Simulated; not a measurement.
# CsRe3: what a guessed cell relaxes into, part 2 of 2

Aim: relax a trial structure of CsRe3 and see where it ends.

DFT PBE, scalar-relativistic, plane waves, PAW.

## 4. Full relaxation

The end of the coarse run is made exact in the group found at a tolerance of 0.06 Å and reduced to its primitive cell.

input.yaml

```yaml
crystal:
  lattice:
    - [0.0, 3.2839243224, 3.2839243224]
    - [3.2839243224, 0.0, 3.2839243224]
    - [3.2839243224, 3.2839243224, 0.0]
  atoms:
    - { symbol: Cs, position: [0.0, 0.0, 0.0] }
    - { symbol: Re, position: [0.25, 0.25, 0.25] }
    - { symbol: Re, position: [0.75, 0.75, 0.75] }
    - { symbol: Re, position: [0.5, 0.5, 0.5] }
basis:
  ecutwfc: 420
kpoints:
  mp_grid: { grid: [12, 12, 12] }
hamiltonian:
  xc: pbe
scf:
  occupations: { method: gaussian, width: 0.1 }
output:
  forces: true
  stress: true
  eigenvalues: true
  write_density: true
  write_potential: true
  elf: true
  volumetric_format: npy
relax:
  adjacent_minimum: "off"
  f_tol: 0.01
  max_steps: 80
  cell: { stress_tol: 0.05 }
```

Launch:

```sh
> dft run input.yaml --threads 1 --pin off --max-ram 2048MiB --backend cpu --events-out ev --progress --plain --runs-dir out
```

The program printed:

```text
Warning: RAYON_NUM_THREADS=1 ignored (pool sized by the plan → 1); use --threads N
Engine: dft, x86_64-unknown-linux-gnu
Pseudopotentials: kind: paw
Pseudopotential: Cs, paw, valence charge 9, recommended cutoff 420 eV (normal), Cs.paw
Pseudopotential: Re, paw, valence charge 15, recommended cutoff 420 eV (normal), Re.paw
Functional definition: PBE
  parameter kappa = 0.804
  parameter beta = 0.06672455060314922
  exchange = pbe_x(kappa = kappa, mu = beta*pi^2/3)
  correlation = pbe_c(beta = beta)
Crystal: 4 atoms, lattice volume = 70.829 Å³
Basis set: ecut = 420 eV, 1411 PW (Γ), exchange–correlation on 64×64×64 points (8 copies of the dense FFT grid, shifted against one another)
Bands: 33, of which v1, the nominal top of the filled ones, is band 27 counted from 1 (26 counted from 0)
Symmetry: 48 space group operations
Space group: Fm-3m (ITA 225), of the structure as read, at distance tolerance 4.1e-5 Å
k-points: 72 of 1728
Non-local potential: Cs, projectors of the file, l = 0: 3, l = 1: 2, l = 2: 2, l = 3: 2
Non-local potential: Re, projectors of the file, l = 0: 3, l = 1: 2, l = 2: 2, l = 3: 1
PAW form: soft (Blöchl's): semilocal exchange-correlation on the pseudo side does not see the compensation charge
PAW one-centre angular grid: Cs, 194 points (default); XC on 64 Gauss nodes
PAW one-centre angular grid: Re, 590 points (default); XC on 64 Gauss nodes
Initial density: superposition of atomic densities (neutral atoms: chi_scale 0, normalization atom), corrected by the library's trained network
Initial wavefunctions: pseudopotential atomic-orbital guess
Functional: x = pbe(κ = 0.804, μ = 0.2195149727645171), c = pbe(β = 0.06672455060314922)
SCF iter   1: F=—  HF=-38266.772711 eV  |F-HF|=—  |Δ(HF+E_count)|=         —  Δρ=3.03e-2  dr2=1.07e0  ethr=1.77e-3  ⟨swp⟩=5.5  Hψ=9106  notcnv=0
preconditioner: auto → Kerker (q_TF=auto, 2.608 Å⁻¹)  [metal: Δε(μ)=0.058 eV  Ē_g=7.016 eV  σ=0.100 eV  W_gap=0.30  n_scr=14 (ndim 8)  ℏωp=24.2 eV  f_vac=0.000  D(μ)=1.78/eV (n_scr^D=14)]
SCF iter   2: F=—  HF=-38266.657202 eV  |F-HF|=—  |Δ(HF+E_count)|=   1.16e-1  Δρ=1.57e-2  dr2=2.84e-1  ethr=1.77e-3  ⟨swp⟩=2.0  Hψ=3111  notcnv=0  defer=14
SCF iter   3: F=—  HF=-38266.613140 eV  |F-HF|=—  |Δ(HF+E_count)|=   4.41e-2  Δρ=2.23e-3  dr2=4.97e-3  ethr=5.26e-4  ⟨swp⟩=2.0  Hψ=3398  notcnv=0  defer=79
SCF iter   4: F=—  HF=-38266.611771 eV  |F-HF|=—  |Δ(HF+E_count)|=   1.37e-3  Δρ=7.14e-4  dr2=7.22e-4  ethr=9.21e-6  ⟨swp⟩=2.0  Hψ=3250  notcnv=0  defer=79
SCF iter   5: F=—  HF=-38266.611640 eV  |F-HF|=—  |Δ(HF+E_count)|=   1.31e-4  Δρ=2.31e-4  dr2=5.69e-5  ethr=1.34e-6  ⟨swp⟩=2.0  Hψ=3337  notcnv=0  defer=79
SCF iter   6: F=—  HF=-38266.611652 eV  |F-HF|=—  |Δ(HF+E_count)|=   1.16e-5  Δρ=3.36e-5  dr2=1.14e-6  ethr=1.05e-7  ⟨swp⟩=1.8  Hψ=2716  notcnv=0  defer=80
SCF iter   7: F=-38266.611652 eV  HF=-38266.611652 eV  |F-HF|=1.06e-9  |Δ(HF+E_count)|=   9.40e-8  Δρ=2.71e-6  dr2=2.34e-9  ethr=1.85e-10  ⟨swp⟩=12.5  Hψ=15203  notcnv=0
SCF 1 converged in 7 iterations: F = -38266.611652 eV  dr2 = 2.34e-9
relax step   1: F+E_penalty+E_count = -38266.61165155 eV  Δ(F+E_penalty+E_count) = +0.000e0 eV  max|allowed force component| = 9.714e-17 eV/Å  Δτ_max = 0.0000 Å  P = +0.116 GPa  Ω = 70.829 Å³  (7 SCF iters, dr2 threshold 1.00e-7 eV, accepted)
Crystal: 4 atoms, lattice volume = 71.006 Å³
Initial density: handed on by an earlier stage of this run
Initial wavefunctions: those handed on with the density
iter 1 solved again at ethr=1.28e-7 eV; its pass at ethr=3.10e-3 eV (dr2=6.90e-5 eV) is discarded
SCF iter   1: F=—  HF=-38266.611425 eV  |F-HF|=—  |Δ(HF+E_count)|=         —  Δρ=2.14e-4  dr2=7.24e-5  ethr=1.28e-7  ⟨swp⟩=2.6  Hψ=10380  notcnv=0
preconditioner: auto → Kerker (q_TF=auto, 2.607 Å⁻¹)  [metal: Δε(μ)=0.012 eV  Ē_g=6.846 eV  σ=0.100 eV  W_gap=0.07  n_scr=14 (ndim 8)  ℏωp=24.1 eV  f_vac=0.000  D(μ)=2.60/eV (n_scr^D=14)]
SCF iter   2: F=—  HF=-38266.611427 eV  |F-HF|=—  |Δ(HF+E_count)|=   2.21e-6  Δρ=1.23e-4  dr2=2.54e-5  ethr=1.28e-7  ⟨swp⟩=1.0  Hψ=2376  notcnv=0
SCF iter   3: F=—  HF=-38266.611423 eV  |F-HF|=—  |Δ(HF+E_count)|=   3.73e-6  Δρ=2.37e-5  dr2=6.93e-7  ethr=4.70e-8  ⟨swp⟩=2.0  Hψ=3341  notcnv=0
iter 4 did not close the SCF: its close was put off for the readings that it lacked (scf_convergence_deferred on its scf_iter line)
SCF iter   4: F=-38266.611423 eV  HF=-38266.611423 eV  |F-HF|=4.66e-10  |Δ(HF+E_count)|=   2.51e-7  Δρ=3.36e-6  dr2=4.52e-9  ethr=1.28e-9  ⟨swp⟩=2.0  Hψ=3454  notcnv=0
iter 5 did not close the SCF: its close was put off for the readings that it lacked (scf_convergence_deferred on its scf_iter line)
SCF iter   5: F=-38266.611423 eV  HF=-38266.611423 eV  |F-HF|=1.38e-10  |Δ(HF+E_count)|=  1.75e-10  Δρ=7.12e-7  dr2=3.78e-10  ethr=8.36e-12  ⟨swp⟩=2.4  Hψ=3278  notcnv=0
SCF iter   6: F=-38266.611423 eV  HF=-38266.611423 eV  |F-HF|=7.28e-12  |Δ(HF+E_count)|=  3.64e-11  Δρ=1.30e-7  dr2=9.67e-12  ethr=1.00e-12  ⟨swp⟩=4.6  Hψ=10713  notcnv=0
SCF 2 converged in 6 iterations: F = -38266.611423 eV  dr2 = 9.67e-12
relax step   2: F+E_penalty+E_count = -38266.61142286 eV  Δ(F+E_penalty+E_count) = +2.287e-4 eV  max|allowed force component| = 1.943e-16 eV/Å  Δτ_max = 0.0000 Å  P = -0.345 GPa  Ω = 71.006 Å³  energy of the carried Pulay correction = -1.013e-4 eV  (6 SCF iters, rejected (line search))
Crystal: 4 atoms, lattice volume = 70.873 Å³
iter 1 solved again at ethr=7.08e-8 eV; its pass at ethr=3.10e-3 eV (dr2=3.83e-5 eV) is discarded
SCF iter   1: F=—  HF=-38266.611638 eV  |F-HF|=—  |Δ(HF+E_count)|=         —  Δρ=1.60e-4  dr2=4.02e-5  ethr=7.08e-8  ⟨swp⟩=2.4  Hψ=10340  notcnv=0
preconditioner: auto → Kerker (q_TF=auto, 2.607 Å⁻¹)  [metal: Δε(μ)=0.011 eV  Ē_g=6.854 eV  σ=0.100 eV  W_gap=0.06  n_scr=14 (ndim 8)  ℏωp=24.2 eV  f_vac=0.000  D(μ)=2.58/eV (n_scr^D=14)]
SCF iter   2: F=—  HF=-38266.611647 eV  |F-HF|=—  |Δ(HF+E_count)|=   9.15e-6  Δρ=9.21e-5  dr2=1.41e-5  ethr=7.08e-8  ⟨swp⟩=1.0  Hψ=2376  notcnv=0
SCF iter   3: F=—  HF=-38266.611642 eV  |F-HF|=—  |Δ(HF+E_count)|=   4.37e-6  Δρ=1.77e-5  dr2=3.86e-7  ethr=2.61e-8  ⟨swp⟩=2.0  Hψ=3345  notcnv=0
SCF iter   4: F=—  HF=-38266.611642 eV  |F-HF|=—  |Δ(HF+E_count)|=   2.02e-7  Δρ=2.50e-6  dr2=2.48e-9  ethr=7.15e-10  ⟨swp⟩=2.0  Hψ=3454  notcnv=0
SCF iter   5: F=—  HF=-38266.611642 eV  |F-HF|=—  |Δ(HF+E_count)|=  9.46e-11  Δρ=5.34e-7  dr2=2.11e-10  ethr=4.60e-12  ⟨swp⟩=2.6  Hψ=3450  notcnv=0
SCF iter   6: F=-38266.611642 eV  HF=-38266.611642 eV  |F-HF|=1.46e-11  |Δ(HF+E_count)|=  2.91e-11  Δρ=9.66e-8  dr2=5.31e-12  ethr=1.00e-12  ⟨swp⟩=5.3  Hψ=9662  notcnv=0
SCF 3 converged in 6 iterations: F = -38266.611642 eV  dr2 = 5.31e-12
relax step   3: F+E_penalty+E_count = -38266.61164213 eV  Δ(F+E_penalty+E_count) = +9.415e-6 eV  max|allowed force component| = 2.961e-16 eV/Å  Δτ_max = 0.0000 Å  P = -0.000 GPa  Ω = 70.873 Å³  energy of the carried Pulay correction = -2.544e-5 eV  (6 SCF iters, accepted)
Initial wavefunctions: pseudopotential atomic-orbital guess (no wavefunctions were taken with the density)
iter 1 solved again at ethr=4.25e-8 eV; its pass at ethr=3.10e-3 eV (dr2=2.30e-5 eV) is discarded
SCF iter   1: F=—  HF=-38266.611654 eV  |F-HF|=—  |Δ(HF+E_count)|=         —  Δρ=2.03e-6  dr2=4.40e-10  ethr=4.25e-8  ⟨swp⟩=3.1  Hψ=15206  notcnv=0
eigensolver tolerance schedule: the retry pair's looser diagonalisation over-reported the residual by 52151.13 of it (diagonalisation noise at 2.51 of the residual, at the tolerance the schedule requests for it); recorded, not acted on — ethr = c·dr2/N_el stays at c = 1.0e-1
preconditioner: auto → Kerker (q_TF=auto, 2.607 Å⁻¹)  [metal: Δε(μ)=0.012 eV  Ē_g=6.855 eV  σ=0.100 eV  W_gap=0.07  n_scr=14 (ndim 8)  ℏωp=24.2 eV  f_vac=0.000  D(μ)=2.58/eV (n_scr^D=14)]
SCF iter   2: F=—  HF=-38266.611668 eV  |F-HF|=—  |Δ(HF+E_count)|=   1.42e-5  Δρ=1.10e-6  dr2=1.33e-10  ethr=1.00e-12  ⟨swp⟩=3.3  Hψ=6014  notcnv=0
iter 3 did not close the SCF: its close was put off for the readings that it lacked (scf_convergence_deferred on its scf_iter line)
SCF iter   3: F=-38266.611668 eV  HF=-38266.611668 eV  |F-HF|=0.00e0  |Δ(HF+E_count)|=    0.00e0  Δρ=1.72e-7  dr2=3.19e-12  ethr=1.00e-12  ⟨swp⟩=1.0  Hψ=2376  notcnv=0
iter 4 did not close the SCF: its close was put off for the readings that it lacked (scf_convergence_deferred on its scf_iter line)
SCF iter   4: F=-38266.611668 eV  HF=-38266.611668 eV  |F-HF|=7.28e-12  |Δ(HF+E_count)|=  7.28e-12  Δρ=4.63e-8  dr2=5.87e-13  ethr=1.00e-12  ⟨swp⟩=1.0  Hψ=2376  notcnv=0
iter 5 did not close the SCF: its close was put off for the readings that it lacked (scf_convergence_deferred on its scf_iter line)
SCF iter   5: F=-38266.611668 eV  HF=-38266.611668 eV  |F-HF|=7.28e-12  |Δ(HF+E_count)|=  7.28e-12  Δρ=1.34e-8  dr2=6.36e-14  ethr=1.00e-12  ⟨swp⟩=1.0  Hψ=2376  notcnv=0
iter 6 did not close the SCF: its close was put off for the readings that it lacked (scf_convergence_deferred on its scf_iter line)
SCF iter   6: F=-38266.611668 eV  HF=-38266.611668 eV  |F-HF|=1.46e-11  |Δ(HF+E_count)|=  1.46e-11  Δρ=3.53e-9  dr2=6.90e-15  ethr=1.00e-12  ⟨swp⟩=1.0  Hψ=2376  notcnv=0
SCF iter   7: F=-38266.611668 eV  HF=-38266.611668 eV  |F-HF|=2.18e-11  |Δ(HF+E_count)|=  7.28e-12  Δρ=1.40e-9  dr2=1.28e-15  ethr=1.00e-12  ⟨swp⟩=2.0  Hψ=5863  notcnv=0
SCF 4 converged in 7 iterations: F = -38266.611668 eV  dr2 = 1.28e-15
relax step   4: F+E_penalty+E_count = -38266.61166787 eV  Δ(F+E_penalty+E_count) = -2.573e-5 eV  max|allowed force component| = 1.758e-16 eV/Å  Δτ_max = 0.0000 Å  P = -0.001 GPa  Ω = 70.873 Å³  stress off target by 5.31e-4 GPa  SCF on the basis re-selected at this cell (its energy is not comparable with the rows above)  (7 SCF iters)
basis re-selected at this cell: Δ(F+E_penalty+E_count) = -2.573e-5 eV, ΔP = -0.000 GPa vs the last step (what re-selecting the basis moved, of the pressure what is left beyond the Pulay correction that the steps carried, after the strain that the cell walked since its last selection, with what the two solves' SCF thresholds leave and, on support functions, any second-order correction that the steps lacked; it is no measure of the basis error at this ecutwfc). This SCF's stress stands 5.31e-4 GPa from its target on what of the cell is left free (relax.cell.stress_tol is 5.00e-2 GPa) and its largest allowed force component is 1.76e-16 eV/Å (relax.f_tol is 1.00e-2 eV/Å): within both
SCF converged after 7 iterations
Free energy (F): -38266.611668 eV
Harris-Foulkes:  -38266.611668 eV  (|F-HF|=2.18e-11)
Internal energy: -38266.598759 eV  (E = F + TS)
E sigma→0 (E₀):  -38266.605214 eV
Entropy (-TS):   -0.012908 eV (-3.227 meV/atom)
Fermi energy:    20.121831 eV
--- Per-component energies (eV) ---
  E_band       = -313.467963
  E_kinetic    = 1763.189406
  E_local      = -2949.913761  (includes V_loc(G=0)·N_el)
  E_nonlocal   = 186.075664
  E_hartree    = 1087.822514
  E_xc         = -1383.616862
  E_vxc        = -1036.387348  (∫ρ·V_xc dr)
  E_paw        = -31045.708905  (= ΣΔE_a)
  E_vpaw       = -452.076728  (= ΣTr[D̂ρ^β])
  E_aug_tail   = -0.000223  (compensation charges beyond the density's cutoff)
  E_ewald      = -5924.446592
  E_smearing   = -0.012908  (= −TS)
  E_closure    = 0.000000  (closes the sum)
  Σ components = -38266.611668   (vs F -38266.611668, Δ=0.00e0)
--- Forces (eV/Å), atoms counted from 1 ---
  atom   1  Cs     0.00000000     0.00000000     0.00000000
  atom   2  Re    -0.00000000    -0.00000000    -0.00000000
  atom   3  Re     0.00000000     0.00000000     0.00000000
  atom   4  Re    -0.00000000     0.00000000     0.00000000
  max |Σ_I F_I| component: 5.55e-17 eV/Å
--- Stress (GPa, compression-positive) ---
       -0.000531       0.000000       0.000000
        0.000000      -0.000531      -0.000000
        0.000000       0.000000      -0.000531
  P = ⅓ Tr σ = -0.0005 GPa (-0.005 kbar)
--- Band table (eV; the first three rows and the last of 72) ---
  k-point 0: bands = ["-60.0888", "-60.0738", "-59.8589", "-22.0299", "-22.0299", "-22.0299", "-22.0222", "-22.0222", "-22.0222", "-21.6329", "-21.6329", "-21.6329", "-2.1867", "10.0690", "10.0690", "10.0690", "13.6661", "15.1171", "15.1171", "17.4117", "17.4117", "17.4117", "19.5468", "19.5468", "19.5468", "19.6602", "19.6602", "19.6602", "21.1824", "21.1824", "21.4798", "21.4798", "24.0925"]
  k-point 1: bands = ["-60.0884", "-60.0740", "-59.8592", "-22.0520", "-22.0416", "-22.0416", "-22.0118", "-22.0118", "-21.9973", "-21.6362", "-21.6315", "-21.6315", "-2.1744", "9.9576", "10.0661", "10.0661", "13.9238", "15.2052", "15.2052", "17.2498", "17.3726", "17.3726", "18.9949", "19.2607", "19.2607", "19.9045", "19.9045", "20.2299", "21.1464", "21.1464", "21.5053", "21.5053", "24.1183"]
  k-point 2: bands = ["-60.0872", "-60.0745", "-59.8599", "-22.0698", "-22.0565", "-22.0565", "-22.0006", "-22.0006", "-21.9731", "-21.6444", "-21.6279", "-21.6279", "-2.1411", "9.7152", "10.0593", "10.0593", "14.5677", "15.4575", "15.4575", "16.8214", "17.2769", "17.2769", "18.6382", "18.9346", "18.9346", "20.0243", "20.0243", "20.6347", "21.0755", "21.0755", "21.6233", "21.6233", "23.3614"]
  k-point 71: bands = ["-60.0786", "-60.0786", "-59.8644", "-22.1683", "-22.0637", "-22.0637", "-22.0397", "-21.9227", "-21.9223", "-21.6436", "-21.6436", "-21.5989", "-1.9723", "9.6525", "9.6525", "10.1633", "14.8829", "16.0006", "16.0006", "17.1788", "17.4373", "17.5691", "17.5691", "18.7635", "19.0821", "19.0821", "19.4762", "19.4972", "21.1497", "21.1497", "22.1713", "22.1757", "23.2626"]
--- Relaxed structure (3 steps of the walk, 2 accepted, 1 SCFs on fresh bases) ---
  F+E_penalty+E_count = -38266.61166787 eV   max|allowed force component| = 1.758e-16 eV/Å   (the final SCF, on the basis selected at the relaxed cell)
  cell:  # Å, volume = 70.8732 Å³
    - [-7.643058049343386e-35, 3.2846114704052547, 3.2846114704052547]
    - [3.2846114704052547, 5.09537203289559e-35, 3.2846114704052547]
    - [3.2846114704052547, 3.2846114704052547, 7.643058049343386e-35]
  atoms:
    - { symbol: Cs, position: [-9.125444551980963e-36, 1.4623620348990414e-35, 9.812716526607144e-36] }
    - { symbol: Re, position: [0.25000000000000006, 0.25000000000000006, 0.25000000000000006] }
    - { symbol: Re, position: [0.75, 0.75, 0.75] }
    - { symbol: Re, position: [0.5000000000000001, 0.5000000000000001, 0.5000000000000001] }
```

Wall time 30 s (1 thread of AMD EPYC 7R13 (Zen 3), shared host); peak memory 0.51 GiB.

The steps of the relaxation:

```csv
step,E - E(step 1) (eV/cell),largest force component (eV/Å),pressure (GPa),volume (Å³)
1,0.0000,0.0000,0.12,70.83
2,0.0002,0.0000,-0.35,71.01
3,0.0000,0.0000,0.00,70.87
4,0.0000,0.0000,0.00,70.87
```

Step 1 is the start. Step 4 repeats the geometry before it on a plane-wave basis chosen anew for that cell, so its energy need not be comparable with the rows above. Step 2 was tried and not accepted.

Lengths and angles in the start's conventional setting:

|  | before | after | change |
| --- | --- | --- | --- |
| a (Å) | 6.568 | 6.569 | 0.0 % |
| b (Å) | 6.568 | 6.569 | 0.0 % |
| c (Å) | 6.568 | 6.569 | 0.0 % |
| volume (Å³/atom) | 17.71 | 17.72 | +0.1 % |
| shortest distance (Å) | 2.844 | 2.845 | 0.0 % |
| space group (0.01 Å) | Fm-3m | Fm-3m | same |

Forces and stress were held to the start's 48 operations: a distortion of lower symmetry was not tested.

Axes a, b and c in the maps are those of this run's conventional cell (a, b, c = 6.569, 6.569, 6.569 Å).

Density in a lattice plane of the grid's cell (edges 6.57 and 6.57 Å, at 0.000 of the third edge), which holds Cs and Re.

Ten even steps from '0' (-0.02 e/Å³) to '9' (6.72 e/Å³):
```
011100000158985100000111
111100000024542000000111
110000000001110000000001
000000000000000000000000
000000000000000000000000
000000000000000000000000
110000000001110000000001
542000000111111100000024
985100000111011100000158
997200000110001100000279
985100000111011100000158
542000000111111100000024
110000000001110000000001
000000000000000000000000
000000000000000000000000
000000000000000000000000
110000000001110000000001
111100000024542000000111
011100000158985100000111
001100000279997200000110
```
Columns run along the first of these edges and rows up along the second, over one cell in 24 and 20 even steps from the bottom left corner. Atoms in the plane (fractional): Cs at (0.00, 0.00), Cs at (0.50, 0.50), Re at (0.00, 0.50), Re at (0.50, 1.00).

ELF in the same plane.

Values, 12 rows by 12 columns:
```
0.53 0.81 0.47 0.21 0.27 0.51 0.74 0.51 0.27 0.21 0.47 0.82
0.60 0.47 0.23 0.35 0.44 0.27 0.29 0.27 0.44 0.35 0.23 0.47
0.15 0.21 0.35 0.40 0.35 0.21 0.15 0.21 0.35 0.40 0.35 0.21
0.29 0.27 0.44 0.35 0.23 0.47 0.60 0.47 0.23 0.35 0.44 0.27
0.74 0.51 0.27 0.21 0.47 0.81 0.53 0.82 0.47 0.21 0.27 0.51
0.23 0.74 0.29 0.15 0.60 0.53 0.03 0.53 0.60 0.15 0.29 0.74
0.74 0.51 0.27 0.21 0.47 0.82 0.53 0.81 0.47 0.21 0.27 0.51
0.29 0.27 0.44 0.35 0.23 0.47 0.60 0.47 0.23 0.35 0.44 0.27
0.15 0.21 0.35 0.40 0.35 0.21 0.15 0.21 0.35 0.40 0.35 0.21
0.60 0.47 0.23 0.35 0.44 0.27 0.29 0.27 0.44 0.35 0.23 0.47
0.53 0.82 0.47 0.21 0.27 0.51 0.74 0.51 0.27 0.21 0.47 0.81
0.03 0.53 0.60 0.15 0.29 0.74 0.23 0.74 0.29 0.15 0.60 0.53
```
Columns run along the first of these edges and rows up along the second, over one cell in 12 and 12 even steps from the bottom left corner. Atoms in the plane (fractional): Cs at (0.00, 0.00), Cs at (0.50, 0.50), Re at (0.00, 0.50), Re at (0.50, 1.00).

Both are smooth fields of the valence electrons: close to the nuclei they are not physical.

The highest ELF values outside the cores: 0.49 on the Re–Re line, 1.4 Å from Re; 0.47 between the atoms, 1.6 Å from Re.

## 5. The same system, input altered

input.yaml

```yaml
crystal:
  lattice:
    - [0.0, 3.2846114704, 3.2846114704]
    - [3.2846114704, 0.0, 3.2846114704]
    - [3.2846114704, 3.2846114704, 0.0]
  atoms:
    - { symbol: Cs, position: [0.0, 0.0, 0.0] }
    - { symbol: Re, position: [0.25, 0.25, 0.25] }
    - { symbol: Re, position: [0.75, 0.75, 0.75] }
    - { symbol: Re, position: [0.5, 0.5, 0.5] }
basis:
  ecutwfc: 420
kpoints:
  mp_grid: { grid: [12, 12, 12] }
hamiltonian:
  xc: pbe
  hubbard: { sites: [{ species: Cs, l: f, u_eff: 30.0 }] }
scf:
  occupations: { method: gaussian, width: 0.1 }
  max_iter: 50
output:
  forces: true
  eigenvalues: true
  stress: true
```

Launch:

```sh
> dft run input.yaml --threads 1 --pin off --max-ram 2048MiB --backend cpu --events-out ev --progress --plain --runs-dir out
```

The program printed:

```text
Error: inconsistent input (hamiltonian.hubbard.sites[].l, hamiltonian.hubbard.sites[].shell): the file of Cs doesn't list 4f, and it can't be added: PBE doesn't bind the shell 4f of the free atom, whose level lies at +0.78 eV. Type an atom or ion with it (hamiltonian.pseudopotentials.projection_atoms), take another file or name another shell
```

Wall time 0.15 s (1 thread of AMD EPYC 7R13 (Zen 3), shared host); peak memory 0.1 GiB.

## 6. Reading the log

Nothing was computed: the input was turned down at the start. Its message: «inconsistent input (hamiltonian.hubbard.sites[].l, hamiltonian.hubbard.sites[].shell): the file of Cs doesn't list 4f, and it can't be added: PBE doesn't bind the shell 4f of the free atom, whose level lies at +0.78 eV ...»

The suspect setting: hamiltonian.hubbard.sites is [{species: Cs, l: f, u_eff: 30.0}]. There is no such shell to put a U on.

What to do: delete hamiltonian.hubbard.sites.

## 7. Summary of results

This closing draws on all 2 parts. Changes of volume or cell count from the first structure of part 1.

| quantity | value |
| --- | --- |
| symmetry at the end (tolerance 0.05 Å) | space group Fm-3m (No. 225) |
| conventional cell | a = 6.569 Å, b = 6.569 Å, c = 6.569 Å, α = 90.00°, β = 90.00°, γ = 90.00° |
| volume | 17.72 Å³/atom |
| energy over the elements | +2.10 eV/atom |
| gap on the mesh | none (metal) |

What this shows: The space group Fm-3m (No. 225) is kept, and the volume per atom shrinks by 35.2 % from the first guess. The formation energy is positive, so the separate elements lie lower. No finished test with a distortion of lower symmetry is shown, so the end may be a saddle point. The runs treat Re without spin-orbit coupling.
